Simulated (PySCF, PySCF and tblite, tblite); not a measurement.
# C₅H₆F₃NO: conformers and averaged spectra

Which conformers does C₅H₆F₃NO (`C=C(OC(F)(F)F)[C@H]1CN1`) populate, and what do their averaged NMR parameters look like?

Computed with tblite 0.8.0 (tight binding) and PySCF 2.14.0 (DFT, with response routines of our own); each step states its level. Atoms count from 0 throughout.

## 1. The starting structure

16 atoms, charge 0, multiplicity 1; geometry from: MMFF94s geometry.

Bonds of the start (Å): C0–C1 1.35, C0–H10 1.08, C0–H11 1.10, C1–C7 1.47, C1–O2 1.38, C3–F4 1.34, C3–F5 1.36, C3–F6 1.35, C7–C8 1.52, C7–H12 1.09, C7–N9 1.47, C8–H13 1.08, C8–H14 1.07, C8–N9 1.46, N9–H15 1.03, O2–C3 1.41.

## 2. GFN2-xTB relaxation, conformer 1

Job settings and geometry (Å):

```
{"job": {"xc": "GFN2-xTB", "basis": "xTB", "kind": "relax"}, "charge": 0, "multiplicity": 1}
C      0.173200     1.838400     0.737200
C     -0.174400     0.808800    -0.057500
O      0.590100     0.522000    -1.175800
C      1.847000    -0.038300    -0.878200
F      2.360700    -0.594500    -1.985800
F      1.733800    -1.021500     0.057900
F      2.706400     0.901800    -0.432400
C     -1.375500     0.003100     0.187300
C     -1.451700    -1.451400    -0.230800
N     -1.307900    -1.080900     1.174100
H      1.023600     2.465300     0.529900
H     -0.438700     2.091100     1.609700
H     -2.318500     0.558200     0.180500
H     -2.420800    -1.844600    -0.517000
H     -0.612900    -1.922100    -0.698900
H     -0.342000    -1.226500     1.488400
```

Run with:

```sh
$ OMP_NUM_THREADS=1 python ens_run.py task.json out
```

This one command runs the whole study; its stages follow in the order run.

Output:

```text
step      E/eV     max force
  0    -949.71072    3.066
  1    -949.92373    1.458
  2    -949.95422    0.865
  3    -949.96882    0.300
  4    -949.97576    0.205
  5    -949.98262    0.212
  6    -949.98594    0.192
  7    -949.98914    0.135
  8    -949.99173    0.139
  9    -949.99398    0.125
 10    -949.99554    0.107
 11    -949.99691    0.090
 12    -949.99833    0.098
 13    -949.99978    0.112
 14    -950.00104    0.102
 15    -950.00213    0.083
 16    -950.00321    0.100
 17    -950.00425    0.088
 18    -950.00512    0.083
 19    -950.00584    0.065
 20    -950.00652    0.072
 21    -950.00720    0.064
 22    -950.00777    0.065
 23    -950.00818    0.062
 24    -950.00851    0.055
 25    -950.00885    0.051
 26    -950.00920    0.050
 27    -950.00956    0.041
 28    -950.00995    0.061
 29    -950.01043    0.069
 30    -950.01103    0.065
 31    -950.01175    0.069
 32    -950.01246    0.062
 33    -950.01306    0.078
 34    -950.01361    0.069
 35    -950.01417    0.069
 36    -950.01488    0.078
 37    -950.01591    0.083
 38    -950.01744    0.128
 39    -950.01957    0.156
 40    -950.02208    0.134
 41    -950.02419    0.123
 42    -950.02560    0.147
 43    -950.02590    0.179
 44    -950.02819    0.142
 45    -950.03004    0.124
 46    -950.03371    0.191
 47    -950.03696    0.210
 48    -950.03987    0.407
 49    -950.04504    0.180
 50    -950.04960    0.152
 51    -950.05376    0.160
 52    -950.05616    0.158
 53    -950.06072    0.199
 54    -950.06665    0.185
 55    -950.07072    0.144
 56    -950.07404    0.246
 57    -950.07819    0.230
 58    -950.08177    0.150
 59    -950.08642    0.193
 60    -950.08895    0.176
 61    -950.09310    0.172
 62    -950.09776    0.200
 63    -950.10116    0.237
 64    -950.10516    0.194
 65    -950.10807    0.166
 66    -950.11041    0.132
 67    -950.11358    0.113
 68    -950.11627    0.101
 69    -950.11883    0.132
 70    -950.12076    0.167
 71    -950.12297    0.136
 72    -950.12511    0.088
 73    -950.12781    0.110
 74    -950.13075    0.167
 75    -950.13399    0.167
 76    -950.13642    0.173
 77    -950.13851    0.113
 78    -950.14030    0.180
 79    -950.14224    0.129
 80    -950.14457    0.101
 81    -950.14642    0.081
 82    -950.14752    0.092
 83    -950.14912    0.079
 84    -950.15025    0.063
 85    -950.15099    0.061
 86    -950.15145    0.049
 87    -950.15175    0.050
 88    -950.15197    0.046
 89    -950.15221    0.044
 90    -950.15262    0.057
 91    -950.15324    0.078
 92    -950.15406    0.072
 93    -950.15505    0.091
 94    -950.15635    0.101
 95    -950.15818    0.108
 96    -950.16033    0.123
 97    -950.16175    0.140
 98    -950.16365    0.167
 99    -950.16565    0.094
100    -950.16737    0.080
101    -950.16915    0.068
102    -950.17022    0.093
103    -950.17097    0.081
104    -950.17172    0.076
105    -950.17262    0.070
106    -950.17345    0.087
107    -950.17428    0.063
108    -950.17502    0.059
109    -950.17587    0.081
110    -950.17638    0.087
111    -950.17710    0.071
112    -950.17765    0.045
113    -950.17814    0.038
114    -950.17814    0.038
115    -950.17826    0.034
116    -950.17851    0.028
117    -950.17859    0.031
118    -950.17866    0.024
119    -950.17875    0.022
120    -950.17882    0.020
121    -950.17889    0.021
122    -950.17894    0.018
123    -950.17900    0.024
124    -950.17905    0.024
125    -950.17912    0.019
126    -950.17918    0.021
127    -950.17924    0.018
128    -950.17929    0.020
129    -950.17935    0.020
130    -950.17941    0.021
131    -950.17946    0.021
132    -950.17951    0.021
133    -950.17956    0.020
134    -950.17960    0.018
135    -950.17965    0.017
136    -950.17971    0.017
137    -950.17977    0.018
138    -950.17983    0.019
139    -950.17991    0.022
140    -950.17998    0.022
141    -950.18006    0.020
142    -950.18015    0.021
143    -950.18023    0.025
144    -950.18032    0.020
145    -950.18039    0.021
146    -950.18047    0.022
147    -950.18055    0.023
148    -950.18065    0.032
149    -950.18076    0.030
150    -950.18085    0.023
151    -950.18093    0.018
152    -950.18099    0.019
153    -950.18104    0.017
154    -950.18109    0.018
155    -950.18114    0.018
156    -950.18120    0.024
157    -950.18127    0.026
158    -950.18133    0.021
159    -950.18139    0.017
160    -950.18144    0.015
161    -950.18148    0.017
162    -950.18153    0.016
163    -950.18158    0.016
164    -950.18162    0.014
165    -950.18165    0.011
166    -950.18166    0.008
167    -950.18167    0.006
168    -950.18168    0.006
169    -950.18169    0.007
170    -950.18170    0.007
171    -950.18170    0.006
172    -950.18171    0.004
```

Wall time 0.8 s (1 thread of Intel Xeon 6975P-C, shared host).

The energy fell by 0.471 eV, and the atoms moved 0.92 Å (root mean square).

GFN2-xTB relaxation, conformer 2:

Job settings and geometry (Å):

```
{"job": {"xc": "GFN2-xTB", "basis": "xTB", "kind": "relax"}, "charge": 0, "multiplicity": 1}
C      0.746000     1.517400     0.110900
C      0.161200     0.356500    -0.248300
O      0.830000    -0.867900    -0.255400
C      2.181800    -0.933700     0.117800
F      2.585900    -2.229000     0.039500
F      2.343200    -0.542500     1.402700
F      2.961300    -0.191800    -0.689600
C     -1.244700     0.306200    -0.653600
C     -2.151200    -0.785300    -0.127600
N     -2.288400     0.590100     0.343500
H      1.766900     1.627200     0.419400
H      0.148700     2.434200     0.094100
H     -1.453600     0.667300    -1.651200
H     -2.944000    -1.141100    -0.777300
H     -1.777600    -1.495200     0.584200
H     -1.873000     0.696700     1.279600
```

Output:

```text
step      E/eV     max force
  0    -949.78248    2.500
  1    -949.96541    1.750
  2    -950.01065    0.711
  3    -950.02598    0.336
  4    -950.03638    0.219
  5    -950.04243    0.205
  6    -950.04641    0.161
  7    -950.04983    0.134
  8    -950.05231    0.139
  9    -950.05386    0.081
 10    -950.05481    0.074
 11    -950.05570    0.075
 12    -950.05665    0.082
 13    -950.05751    0.080
 14    -950.05822    0.077
 15    -950.05894    0.082
 16    -950.05986    0.082
 17    -950.06090    0.097
 18    -950.06190    0.084
 19    -950.06283    0.071
 20    -950.06389    0.092
 21    -950.06512    0.111
 22    -950.06614    0.078
 23    -950.06665    0.049
 24    -950.06688    0.035
 25    -950.06688    0.035
 26    -950.06697    0.032
 27    -950.06719    0.037
 28    -950.06724    0.033
 29    -950.06732    0.028
 30    -950.06742    0.018
 31    -950.06747    0.019
 32    -950.06753    0.014
 33    -950.06755    0.011
 34    -950.06757    0.012
 35    -950.06759    0.009
 36    -950.06760    0.007
 37    -950.06761    0.007
 38    -950.06761    0.007
 39    -950.06762    0.007
 40    -950.06763    0.008
 41    -950.06764    0.008
 42    -950.06765    0.008
 43    -950.06766    0.008
 44    -950.06767    0.009
 45    -950.06767    0.008
 46    -950.06768    0.008
 47    -950.06770    0.011
 48    -950.06771    0.012
 49    -950.06772    0.009
 50    -950.06772    0.006
 51    -950.06772    0.007
 52    -950.06773    0.008
 53    -950.06774    0.011
 54    -950.06775    0.011
 55    -950.06776    0.010
 56    -950.06777    0.009
 57    -950.06778    0.010
 58    -950.06779    0.009
 59    -950.06779    0.007
 60    -950.06780    0.010
 61    -950.06781    0.012
 62    -950.06783    0.012
 63    -950.06785    0.013
 64    -950.06787    0.013
 65    -950.06789    0.012
 66    -950.06791    0.014
 67    -950.06794    0.013
 68    -950.06796    0.013
 69    -950.06798    0.013
 70    -950.06801    0.016
 71    -950.06805    0.022
 72    -950.06813    0.026
 73    -950.06824    0.029
 74    -950.06835    0.030
 75    -950.06847    0.030
 76    -950.06863    0.035
 77    -950.06892    0.057
 78    -950.06939    0.080
 79    -950.06936    0.155
 80    -950.06988    0.133
 81    -950.07030    0.080
 82    -950.07166    0.049
 83    -950.07250    0.066
 84    -950.07283    0.180
 85    -950.07468    0.079
 86    -950.07599    0.077
 87    -950.07840    0.170
 88    -950.07956    0.086
 89    -950.08092    0.098
 90    -950.08211    0.098
 91    -950.08324    0.110
 92    -950.08434    0.143
 93    -950.08527    0.131
 94    -950.08607    0.215
 95    -950.08777    0.070
 96    -950.08889    0.070
 97    -950.09071    0.094
 98    -950.09194    0.140
 99    -950.09362    0.090
100    -950.09525    0.142
101    -950.09584    0.261
102    -950.09838    0.278
103    -950.09997    0.221
104    -950.10196    0.075
105    -950.10287    0.249
106    -950.10519    0.163
107    -950.10672    0.095
108    -950.10842    0.211
109    -950.11049    0.073
110    -950.11226    0.084
111    -950.10889    0.440
112    -950.11607    0.084
113    -950.11802    0.077
114    -950.11233    0.517
115    -950.12092    0.074
116    -950.12265    0.099
117    -950.11600    0.521
118    -950.12617    0.108
119    -950.12808    0.113
120    -950.12556    0.405
121    -950.13292    0.086
122    -950.13478    0.082
123    -950.13682    0.232
124    -950.13986    0.093
125    -950.14145    0.091
126    -950.14720    0.113
127    -950.14963    0.087
128    -950.15118    0.102
129    -950.15205    0.084
130    -950.15287    0.065
131    -950.15331    0.044
132    -950.15371    0.035
133    -950.15402    0.048
134    -950.15430    0.038
135    -950.15453    0.043
136    -950.15477    0.041
137    -950.15499    0.037
138    -950.15520    0.034
139    -950.15534    0.026
140    -950.15546    0.025
141    -950.15556    0.024
142    -950.15566    0.024
143    -950.15574    0.021
144    -950.15580    0.014
145    -950.15583    0.015
146    -950.15586    0.013
147    -950.15588    0.011
148    -950.15590    0.010
149    -950.15592    0.010
150    -950.15594    0.012
151    -950.15595    0.011
152    -950.15596    0.008
153    -950.15597    0.006
154    -950.15597    0.005
155    -950.15598    0.004
156    -950.15598    0.004
157    -950.15598    0.005
158    -950.15599    0.005
159    -950.15599    0.004
160    -950.15599    0.004
```

It took 0.75 s on 1 thread of Intel Xeon 6975P-C, shared host.

The energy fell by 0.374 eV, and the atoms moved 1.10 Å (root mean square).

## 3. GFN2-xTB relaxation, conformer 3

Job settings and geometry (Å):

```
{"job": {"xc": "GFN2-xTB", "basis": "xTB", "kind": "relax"}, "charge": 0, "multiplicity": 1}
C      0.554300     1.795200    -0.322500
C      0.208700     0.530600    -0.611300
O      1.190800    -0.392300    -0.978700
C      2.123700    -0.680500     0.032700
F      3.001000     0.323300     0.212600
F      2.816800    -1.787000    -0.332200
F      1.520100    -0.954300     1.213600
C     -1.176700     0.063400    -0.650100
C     -1.607200    -1.105600     0.209000
N     -2.029900     0.256100     0.529200
H      1.566400     2.151900    -0.351000
H     -0.224200     2.519000    -0.058000
H     -1.672100     0.179700    -1.608200
H     -2.372400    -1.771300    -0.171200
H     -0.909600    -1.540500     0.898600
H     -2.997200     0.421400     0.259700
```

Output:

```text
step      E/eV     max force
  0    -949.68443    2.710
  1    -949.88006    1.563
  2    -949.91315    0.773
  3    -949.92583    0.320
  4    -949.93230    0.209
  5    -949.94038    0.257
  6    -949.94542    0.226
  7    -949.95063    0.175
  8    -949.95439    0.140
  9    -949.95687    0.113
 10    -949.95812    0.108
 11    -949.95900    0.085
 12    -949.95984    0.077
 13    -949.96062    0.063
 14    -949.96123    0.060
 15    -949.96174    0.067
 16    -949.96232    0.060
 17    -949.96303    0.069
 18    -949.96378    0.064
 19    -949.96446    0.057
 20    -949.96510    0.061
 21    -949.96582    0.076
 22    -949.96662    0.075
 23    -949.96740    0.061
 24    -949.96807    0.062
 25    -949.96871    0.067
 26    -949.96935    0.071
 27    -949.96998    0.076
 28    -949.97067    0.079
 29    -949.97152    0.079
 30    -949.97269    0.091
 31    -949.97423    0.097
 32    -949.97596    0.104
 33    -949.97785    0.116
 34    -949.98040    0.144
 35    -949.98411    0.151
 36    -949.98886    0.197
 37    -949.99400    0.225
 38    -949.99919    0.205
 39    -950.00418    0.324
 40    -950.00569    0.354
 41    -950.01571    0.302
 42    -950.02238    0.218
 43    -950.02995    0.216
 44    -950.03940    0.258
 45    -950.03333    0.751
 46    -950.05532    0.245
 47    -950.06248    0.205
 48    -950.06326    0.520
 49    -950.07319    0.120
 50    -950.07518    0.105
 51    -950.07739    0.131
 52    -950.07845    0.129
 53    -950.07983    0.062
 54    -950.08124    0.091
 55    -950.08311    0.101
 56    -950.08545    0.110
 57    -950.08775    0.130
 58    -950.09019    0.133
 59    -950.09272    0.143
 60    -950.09545    0.148
 61    -950.09801    0.156
 62    -950.09825    0.282
 63    -950.10132    0.108
 64    -950.10266    0.082
 65    -950.10534    0.107
 66    -950.10771    0.129
 67    -950.11051    0.153
 68    -950.11242    0.112
 69    -950.11390    0.115
 70    -950.11498    0.138
 71    -950.11697    0.135
 72    -950.11853    0.110
 73    -950.12154    0.117
 74    -950.12338    0.129
 75    -950.12625    0.105
 76    -950.12789    0.085
 77    -950.12915    0.086
 78    -950.13002    0.086
 79    -950.13107    0.081
 80    -950.13250    0.111
 81    -950.13364    0.095
 82    -950.13492    0.069
 83    -950.13569    0.066
 84    -950.13621    0.065
 85    -950.13664    0.059
 86    -950.13704    0.050
 87    -950.13734    0.036
 88    -950.13734    0.036
 89    -950.13746    0.031
 90    -950.13772    0.034
 91    -950.13784    0.039
 92    -950.13798    0.026
 93    -950.13808    0.024
 94    -950.13821    0.029
 95    -950.13840    0.040
 96    -950.13860    0.040
 97    -950.13876    0.027
 98    -950.13888    0.023
 99    -950.13902    0.032
100    -950.13919    0.033
101    -950.13935    0.031
102    -950.13949    0.030
103    -950.13963    0.028
104    -950.13979    0.031
105    -950.13994    0.026
106    -950.14004    0.021
107    -950.14012    0.022
108    -950.14020    0.022
109    -950.14029    0.023
110    -950.14037    0.020
111    -950.14043    0.024
112    -950.14049    0.023
113    -950.14055    0.022
114    -950.14063    0.024
115    -950.14074    0.028
116    -950.14088    0.038
117    -950.14107    0.039
118    -950.14130    0.041
119    -950.14151    0.039
120    -950.14170    0.031
121    -950.14187    0.034
122    -950.14201    0.034
123    -950.14214    0.030
124    -950.14226    0.035
125    -950.14237    0.030
126    -950.14246    0.019
127    -950.14251    0.017
128    -950.14255    0.023
129    -950.14259    0.017
130    -950.14263    0.015
131    -950.14267    0.013
132    -950.14269    0.012
133    -950.14272    0.013
134    -950.14275    0.013
135    -950.14278    0.011
136    -950.14280    0.011
137    -950.14283    0.012
138    -950.14286    0.013
139    -950.14290    0.016
140    -950.14293    0.015
141    -950.14296    0.011
142    -950.14298    0.009
143    -950.14299    0.010
144    -950.14300    0.008
145    -950.14301    0.007
146    -950.14302    0.006
147    -950.14302    0.006
148    -950.14303    0.007
149    -950.14303    0.006
150    -950.14304    0.006
151    -950.14305    0.008
152    -950.14306    0.011
153    -950.14308    0.011
154    -950.14310    0.011
155    -950.14311    0.010
156    -950.14313    0.011
157    -950.14315    0.018
158    -950.14318    0.018
159    -950.14322    0.025
160    -950.14325    0.023
161    -950.14329    0.015
162    -950.14333    0.015
163    -950.14335    0.011
164    -950.14337    0.009
165    -950.14338    0.010
166    -950.14340    0.009
167    -950.14340    0.007
168    -950.14341    0.005
169    -950.14341    0.006
170    -950.14342    0.009
171    -950.14343    0.013
172    -950.14345    0.013
173    -950.14346    0.010
174    -950.14348    0.011
175    -950.14350    0.010
176    -950.14352    0.010
177    -950.14352    0.006
178    -950.14352    0.004
```

Wall time 0.83 s (1 thread of Intel Xeon 6975P-C, shared host).

Relaxing gained 0.459 eV and moved the atoms by 1.06 Å on average (rms).

GFN2-xTB relaxation, conformer 4:

Job settings and geometry (Å):

```
{"job": {"xc": "GFN2-xTB", "basis": "xTB", "kind": "relax"}, "charge": 0, "multiplicity": 1}
C     -0.435700    -2.130700     0.095300
C     -0.040800    -0.916700     0.510200
O      1.198800    -0.909800     1.184000
C      1.917800     0.317300     1.120900
F      3.115700     0.121500     1.733400
F      1.266200     1.292000     1.789800
F      2.139800     0.698900    -0.148500
C     -0.846600     0.312200     0.397700
C     -0.659400     1.199700    -0.807500
N     -1.867700     0.393900    -0.660900
H      0.166100    -3.013100     0.234000
H     -1.402800    -2.259700    -0.402100
H     -1.143400     0.762300     1.348000
H     -0.768900     2.271500    -0.680800
H      0.010900     0.907300    -1.594800
H     -2.657700     0.962200    -0.343600
```

Output:

```text
step      E/eV     max force
  0    -949.69751    3.218
  1    -949.94851    1.207
  2    -949.98192    1.083
  3    -950.00343    0.354
  4    -950.01512    0.291
  5    -950.02848    0.378
  6    -950.03631    0.363
  7    -950.04411    0.183
  8    -950.04873    0.158
  9    -950.05119    0.108
 10    -950.05237    0.079
 11    -950.05341    0.085
 12    -950.05446    0.098
 13    -950.05533    0.069
 14    -950.05598    0.059
 15    -950.05663    0.062
 16    -950.05741    0.077
 17    -950.05828    0.089
 18    -950.05921    0.083
 19    -950.06025    0.112
 20    -950.06154    0.123
 21    -950.06306    0.123
 22    -950.06462    0.109
 23    -950.06598    0.111
 24    -950.06718    0.094
 25    -950.06829    0.108
 26    -950.06924    0.093
 27    -950.07001    0.078
 28    -950.07070    0.077
 29    -950.07136    0.068
 30    -950.07197    0.060
 31    -950.07251    0.052
 32    -950.07302    0.062
 33    -950.07355    0.058
 34    -950.07409    0.059
 35    -950.07459    0.049
 36    -950.07509    0.058
 37    -950.07564    0.058
 38    -950.07632    0.073
 39    -950.07713    0.076
 40    -950.07797    0.081
 41    -950.07873    0.080
 42    -950.07946    0.072
 43    -950.08032    0.062
 44    -950.08132    0.071
 45    -950.08219    0.071
 46    -950.08273    0.057
 47    -950.08306    0.040
 48    -950.08329    0.046
 49    -950.08353    0.043
 50    -950.08374    0.034
 51    -950.08374    0.034
 52    -950.08381    0.024
 53    -950.08388    0.021
 54    -950.08392    0.022
 55    -950.08399    0.026
 56    -950.08409    0.026
 57    -950.08416    0.020
 58    -950.08422    0.019
 59    -950.08427    0.016
 60    -950.08433    0.024
 61    -950.08438    0.021
 62    -950.08442    0.015
 63    -950.08446    0.014
 64    -950.08450    0.020
 65    -950.08455    0.024
 66    -950.08461    0.021
 67    -950.08465    0.021
 68    -950.08469    0.019
 69    -950.08472    0.020
 70    -950.08476    0.018
 71    -950.08479    0.012
 72    -950.08481    0.009
 73    -950.08482    0.009
 74    -950.08483    0.010
 75    -950.08484    0.005
 76    -950.08484    0.004
 77    -950.08484    0.004
 78    -950.08485    0.005
 79    -950.08485    0.004
 80    -950.08485    0.005
 81    -950.08486    0.004
```

Run time: 0.37 s. Hardware: 1 thread of Intel Xeon 6975P-C, shared host.

The energy fell by 0.387 eV, and the atoms moved 0.23 Å (root mean square).

(Continued in part 2 of 4.)
